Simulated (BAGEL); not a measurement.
# NEVPT2(7,6)/cc-pVTZ (density fitting with cc-pvqz-jkfit) run of AsH2 (SMILES [AsH2])

What is the energy change on altering one bond length of AsH2 at NEVPT2(7,6)/cc-pVTZ (density fitting with cc-pvqz-jkfit)? 

The results are computed with BAGEL 1.2.2.

### 1 The molecule

The species is AsH2 (3 atoms), meant as a doublet with charge 0. As SMILES, `[AsH2]`. The shape is that of a PBE0-D4/def2-TZVP optimisation.

Bond lengths: As1–H2 1.526 Å, As1–H3 1.526 Å. Angles: H2–As1–H3 90.7°.

### 2 A single-point energy at NEVPT2(7,6)/cc-pVTZ (density fitting with cc-pvqz-jkfit)

calc.json

```json
{ "bagel" : [

{
  "title" : "molecule",
  "basis" : "cc-pvtz.json",
  "df_basis" : "cc-pvqz-jkfit",
  "angstrom" : true,
  "geometry" : [
    { "atom" : "As", "xyz" : [      -0.573310,       0.327430,      -0.274790 ] },
    { "atom" : "H", "xyz" : [       0.680410,       0.795730,       0.459110 ] },
    { "atom" : "H", "xyz" : [      -0.107090,      -1.123160,      -0.184320 ] }
  ]
},

{ "title" : "hf", "charge" : 1 },

{ "title" : "casscf", "nstate" : 1, "nact" : 6, "nclosed" : 14, "nspin" : 1, "maxiter" : 200, "natocc" : true },

{ "title" : "nevpt2", "nstate" : 1, "nact" : 6, "nclosed" : 14, "nspin" : 1, "maxiter" : 200, "natocc" : true, "ncore" : 9 },

{ "title" : "print", "file" : "orbitals.molden", "orbitals" : true }

]}
```

The basis set cc-pVTZ is read from a file made from the Basis Set Exchange's data (not shown).

Started as:

```
$ BAGEL_NUM_THREADS=1 BAGEL calc.json > calc.out
```

What it wrote:

```text
* using 1 threads per process

  ===============================================================
  ===============================================================

  *** Geometry ***

  { "atom" : "As", "xyz" : [     -1.083399,      0.618753,     -0.519278 ] },
  { "atom" : "H", "xyz" : [      1.285789,      1.503712,      0.867592 ] },
  { "atom" : "H", "xyz" : [     -0.202371,     -2.122465,     -0.348314 ] },

  Number of auxiliary basis functions:      320

  Since a DF basis is specified, we compute 2- and 3-index integrals:
    o Being stored without compression. Storage requirement is 0.013 GB

  Number of basis functions:       71
  Number of electrons      :       35

    * METHOD: MOLECULE                             0.13

  *** RHF ***

  === Nuclear Repulsion ===
    23.1255172397

      * DIIS with orbital gradients will be used.

  === RHF iteration (cc-pvtz.json) ===
      0      -2235.01264571          0.01055676           0.02
      1      -2235.05350909          0.00260298           0.02
      2      -2235.05592364          0.00093164           0.02
      3      -2235.05622807          0.00022733           0.02
      4      -2235.05625018          0.00004689           0.02
      5      -2235.05625120          0.00000539           0.02
      6      -2235.05625121          0.00000076           0.02
      7      -2235.05625121          0.00000012           0.02
      8      -2235.05625121          0.00000003           0.02
      9      -2235.05625121          0.00000001           0.02
    * SCF iteration converged.

    * Permanent dipole moment:
           (   -0.303981,     0.173607,    -0.145699) a.u.

    * METHOD: HF                                   0.35

  ---------------------------
      CASSCF calculation
  ---------------------------

    * nstate   :      1
    * nclosed  :     14
    * nact     :      6
    * nvirt    :     51
  === CASSCF iteration (cc-pvtz.json) ===

    * Using the second-order algorithm

      0  0     -2235.37680714     1.08e-02      0.02

      1  0     -2235.40931929     1.59e-03      0.13

      2  0     -2235.41632904     4.04e-04      0.13

      3  0     -2235.41673142     1.31e-04      0.12

      4  0     -2235.41681312     6.04e-05      0.12

      5  0     -2235.41683074     3.02e-05      0.14

      6  0     -2235.41683445     1.50e-05      0.15

      7  0     -2235.41683522     7.23e-06      0.14

      8  0     -2235.41683538     3.43e-06      0.13

      9  0     -2235.41683542     1.60e-06      0.15

     10  0     -2235.41683542     7.47e-07      0.16

     11  0     -2235.41683543     3.46e-07      0.15

     12  0     -2235.41683543     1.60e-07      0.15

     13  0     -2235.41683543     7.38e-08      0.13

     14  0     -2235.41683543     3.40e-08      0.14

     15  0     -2235.41683543     1.57e-08      0.12

     16  0     -2235.41683543     7.23e-09      0.13

    * Second-order optimization converged. *

     guess   0:   closed 111...               open ...1..

  === FCI iteration ===

      0  0     -2235.37939552     1.18e-02      0.00
      1  0     -2235.41567674     2.50e-03      0.00
      2  0     -2235.41679174     4.25e-04      0.00
      3  0     -2235.41683111     1.33e-04      0.00
      4  0     -2235.41683522     3.13e-05      0.00
      5  0     -2235.41683541     7.49e-06      0.00
      6  0     -2235.41683543     1.79e-06      0.00
      7  0     -2235.41683543     3.00e-07      0.00
      8  0     -2235.41683543     6.25e-08      0.00
      9  0     -2235.41683543     1.36e-08      0.00
     10  0     -2235.41683543     2.99e-09      0.00
     11  0     -2235.41683543     5.55e-10      0.00
     12  0     -2235.41683543     1.14e-10      0.00
     13  0 *   -2235.41683543     2.31e-11      0.00

     * ci vector, state   0, <S^2> = 0.7500
       222a..    -0.9823497139
       22.a2.    -0.0792157379
       2ababa    -0.0575193299
       2.2a2.    -0.0571112478
       2baaab    -0.0569051857
       22.a.2    -0.0563518295
       2.2a.2    -0.0553995990
       2baaba    -0.0550716166
       2abaab    -0.0535561527

    * METHOD: CASSCF                               2.25

    * freezing 9 orbitals

  === DF-NEVPT2 calculation ===

    * 3-index integral transformation done
    * assembly done

      NEVPT2 correlation energy:   -0.1665361368      0.07

          (+0)     -0.0433986606
          (+0)'    -0.0061057813
          (+1)     -0.0022987934
          (+1)'    -0.0003418094
          (+2)     -0.0001061355
          (-1)     -0.0197338214
          (-1)'    -0.0383324444
          (-2)     -0.0562186908

      NEVPT2 total energy:       -2235.5833715628

    * METHOD: NEVPT2                               0.39

    * METHOD: PRINT                                0.02

  ===============================================================
```

It took 3.6 s on 1 thread of AMD EPYC 7R43 (Zen 3), shared host; peak memory 0.098 GiB.

### 3 The distorted shape, same level

input.json

```json
{ "bagel": [

{
  "title": "molecule",
  "basis": "cc-pvtz.json",
  "df_basis": "cc-pvqz-jkfit",
  "angstrom": true,
  "geometry": [
    { "atom": "As", "xyz": [   -1.576269,   -0.047204,   -0.861900 ] },
    { "atom": "H", "xyz": [    0.680410,    0.795730,    0.459110 ] },
    { "atom": "H", "xyz": [   -1.110049,   -1.497794,   -0.771430 ] }
  ]
},
{ "title": "hf", "charge": 1 },
{ "title": "casscf", "nstate": 1, "nact": 6, "nclosed": 14, "nspin": 1, "maxiter": 200, "natocc": true },
{ "title": "nevpt2", "nstate": 1, "nact": 6, "nclosed": 14, "nspin": 1, "maxiter": 200, "natocc": true, "ncore": 9 },
{ "title": "print", "file": "orbitals.molden", "orbitals": true }

]}
```

The basis set cc-pVTZ is read from a file made from the Basis Set Exchange's data (not shown).

Started as:

```
$ BAGEL_NUM_THREADS=1 BAGEL input.json > input.out
```

What it wrote:

```text
* using 1 threads per process

  ===============================================================
  ===============================================================

  *** Geometry ***

  { "atom" : "As", "xyz" : [     -2.978717,     -0.089203,     -1.628755 ] },
  { "atom" : "H", "xyz" : [      1.285789,      1.503712,      0.867592 ] },
  { "atom" : "H", "xyz" : [     -2.097689,     -2.830420,     -1.457791 ] },

  Number of auxiliary basis functions:      320

  Since a DF basis is specified, we compute 2- and 3-index integrals:
    o Being stored without compression. Storage requirement is 0.013 GB

  Number of basis functions:       71
  Number of electrons      :       35

    * METHOD: MOLECULE                             0.22

  *** RHF ***

  === Nuclear Repulsion ===
    17.9645308835

      * DIIS with orbital gradients will be used.

  === RHF iteration (cc-pvtz.json) ===
      0      -2234.84073158          0.01236148           0.04
      1      -2234.90125219          0.00543523           0.04
      2      -2234.91184896          0.00107335           0.04
      3      -2234.91243650          0.00030920           0.04
      4      -2234.91249539          0.00009223           0.04
      5      -2234.91250172          0.00003431           0.04
      6      -2234.91250284          0.00000771           0.04
      7      -2234.91250287          0.00000160           0.04
      8      -2234.91250288          0.00000047           0.04
      9      -2234.91250288          0.00000012           0.04
     10      -2234.91250288          0.00000005           0.04
     11      -2234.91250288          0.00000001           0.05
    * SCF iteration converged.

    * Permanent dipole moment:
           (   -0.677114,     0.045592,    -0.362847) a.u.

    * METHOD: HF                                   0.72

  ---------------------------
      CASSCF calculation
  ---------------------------

    * nstate   :      1
    * nclosed  :     14
    * nact     :      6
    * nvirt    :     51
  === CASSCF iteration (cc-pvtz.json) ===

    * Using the second-order algorithm

      0  0     -2235.29765585     9.84e-03      0.04

      1  0     -2235.33109674     1.17e-03      0.27

      2  0     -2235.33436883     2.60e-04      0.24

      3  0     -2235.33450528     9.64e-05      0.25

      4  0     -2235.33454853     4.97e-05      0.22

      5  0     -2235.33456122     2.66e-05      0.24

      6  0     -2235.33456475     1.42e-05      0.23

      7  0     -2235.33456570     7.49e-06      0.25

      8  0     -2235.33456595     3.90e-06      0.23

      9  0     -2235.33456601     2.02e-06      0.24

     10  0     -2235.33456603     1.04e-06      0.22

     11  0     -2235.33456604     5.32e-07      0.24

     12  0     -2235.33456604     2.72e-07      0.24

     13  0     -2235.33456604     1.39e-07      0.24

     14  0     -2235.33456604     7.12e-08      0.22

     15  0     -2235.33456604     3.64e-08      0.23

     16  0     -2235.33456604     1.86e-08      0.22

     17  0     -2235.33456604     9.50e-09      0.24

    * Second-order optimization converged. *

     guess   0:   closed 111...               open ...1..

  === FCI iteration ===

      0  0     -2235.23396657     1.26e-02      0.00
      1  0     -2235.32325272     5.27e-03      0.00
      2  0     -2235.33150403     2.39e-03      0.00
      3  0     -2235.33383723     1.02e-03      0.00
      4  0     -2235.33440160     6.22e-04      0.00
      5  0     -2235.33455274     2.12e-04      0.00
      6  0     -2235.33456480     5.99e-05      0.00
      7  0     -2235.33456588     1.99e-05      0.00
      8  0     -2235.33456602     7.37e-06      0.00
      9  0     -2235.33456603     2.89e-06      0.00
     10  0     -2235.33456604     1.07e-06      0.00
     11  0     -2235.33456604     4.17e-07      0.00
     12  0     -2235.33456604     1.36e-07      0.00
     13  0     -2235.33456604     5.49e-08      0.00
     14  0     -2235.33456604     2.09e-08      0.00
     15  0     -2235.33456604     7.39e-09      0.00
     16  0     -2235.33456604     1.69e-09      0.00
     17  0     -2235.33456604     4.84e-10      0.00
     18  0     -2235.33456604     1.09e-10      0.00
     19  0 *   -2235.33456604     2.25e-11      0.00

     * ci vector, state   0, <S^2> = 0.7500
       222a..    -0.8524246005
       22.a2.    -0.4182399775
       22aba.     0.2276284701
       22baa.     0.1139939845
       22aab.     0.1136344856
       2.2a.2    -0.1035867256
       2..a22    -0.0508296044

    * METHOD: CASSCF                               4.19

    * freezing 9 orbitals

  === DF-NEVPT2 calculation ===

    * 3-index integral transformation done
    * assembly done

      NEVPT2 correlation energy:   -0.1542500070      0.16

          (+0)     -0.0422353161
          (+0)'    -0.0054887094
          (+1)     -0.0018377181
          (+1)'    -0.0002491789
          (+2)     -0.0000773787
          (-1)     -0.0191797559
          (-1)'    -0.0377070072
          (-2)     -0.0474749428

      NEVPT2 total energy:       -2235.4888160455

    * METHOD: NEVPT2                               0.84

    * METHOD: PRINT                                0.04

  ===============================================================
```

Wall time 6.9 s (1 thread of AMD EPYC 7R43 (Zen 3), shared host); peak memory 0.14 GiB.

### 4 Summary of results

Level: NEVPT2(7,6)/cc-pVTZ (density fitting with cc-pvqz-jkfit), 9 core orbitals frozen.

| quantity | value |
| --- | --- |
| first shape: total energy | -2235.58337 Eh |
| distorted shape: total energy | -2235.48882 Eh |
| energy change with the As1–H2 bond stretched from 1.526 to 2.747 Å | 2.573 eV |

With the As1–H2 bond stretched from 1.526 to 2.747 Å the energy rises by 2.57 eV (59 kcal/mol). The first shape isn't relaxed at this level, so the change isn't measured from a minimum. 
